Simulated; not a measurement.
# Sn2BO2: the cost of one run

Method: DFT PBE+D3(BJ), scalar-relativistic, plane waves, PAW.

2 further runs of the same task are left out: 2 set aside as unsound or not needed.

### Step 1. The structure to begin with

It takes space group Cmce (No. 64, orthorhombic). The conventional cell has a = 5.474 Å, b = 5.476 Å, c = 10.222 Å, α = 90.00°, β = 90.00°, γ = 90.00°. Around Sn (site symmetry m) lie 4 O at 2.25 to 2.26 Å. O (site symmetry 2) has 4 Sn at 2.25 to 2.26 Å as nearest neighbours.

Structure file:

```xyz
8
Lattice="2.7369 -2.7378 0.0000 2.7369 2.7378 0.0000 0.0000 0.0000 10.2220" Properties=species:S:1:pos:R:3 pbc="T T T"
Sn    2.7369   -1.2952    8.8303
Sn    2.7369    1.2952    1.3916
Sn    2.7369   -1.4426    3.7193
Sn    2.7369    1.4426    6.5026
O     1.3685   -0.0654    2.5555
O     4.1054    0.0654    7.6665
O     1.3685    0.0654    7.6665
O     4.1054   -0.0654    2.5555
```

Source of the structure: the Materials Project (structure only).

### Step 10. Plan of the scan

Atoms count from 1 in the order of the input.

B is moved over the surface cell; relaxed at each place: the height of the adsorbate's atoms; substrate rigid; the origin of the map has the adsorbate above Sn4.

First coordinate, position of B5 along the first surface vector, from above Sn4: 8 values from 0.000 to 0.875, periodic. Second coordinate, position of B5 along the second surface vector, from above Sn4: 8 values from 0.000 to 0.875, periodic.

Relaxed at each point: the height of the adsorbate's atoms; substrate rigid. Points are written as (first, second).

The two vectors of the plane (Å): (3.821, 0.000, 0.000); (0.000, 3.821, 0.000).

(The set-up runs are not shown.)

### Step 11. Point (0/8, 2/8) of the map's two axes

Contents of input.yaml:

```yaml
crystal:
  lattice:
    - [3.8205591921, -1.44263e-05, 0.0]
    - [1.45051e-05, 3.8205591921, 0.0]
    - [0.0, 0.0, 17.8640527337]
  atoms:
    - { symbol: Sn, position: [0.7499972384, 0.2500027616, 0.223913356] }
    - { symbol: O, position: [0.2499972384, 0.2500027616, 0.2900812287] }
    - { symbol: O, position: [0.7499972384, 0.7500027616, 0.2900812287] }
    - { symbol: Sn, position: [0.2499972384, 0.7500027616, 0.3562491014] }
    - { symbol: B, position: [0.2499972384, 1.0000027616, 0.4837261407], spin: 1.0 }
basis:
  ecutwfc: 420
kpoints:
  mp_grid: { grid: [7, 7, 1] }
hamiltonian:
  xc: pbe
  dispersion: d3bj
scf:
  occupations: { method: gaussian, width: 0.05 }
output:
  forces: true
  eigenvalues: true
  populations: true
magnetization:
  spin_polarized: true
relax:
  adjacent_minimum: "off"
  f_tol: 0.025
  max_steps: 16
  constraints: [{ sites: [0, 1, 2, 3] }, { sites: [4], fix: xy }]
efield:
  axis: 3
  dipole_correction: true
  ramp_width: 0.04
```

On the command line:

```
> dft run input.yaml --threads 1 --pin off --max-ram 3072MiB --backend cpu --events-out ev --progress --plain --runs-dir out
```

What time and memory should one allow on 1 thread of Intel Xeon 6975P-C (Granite Rapids), shared host?

About 57 s, with a peak of 0.57 GiB.
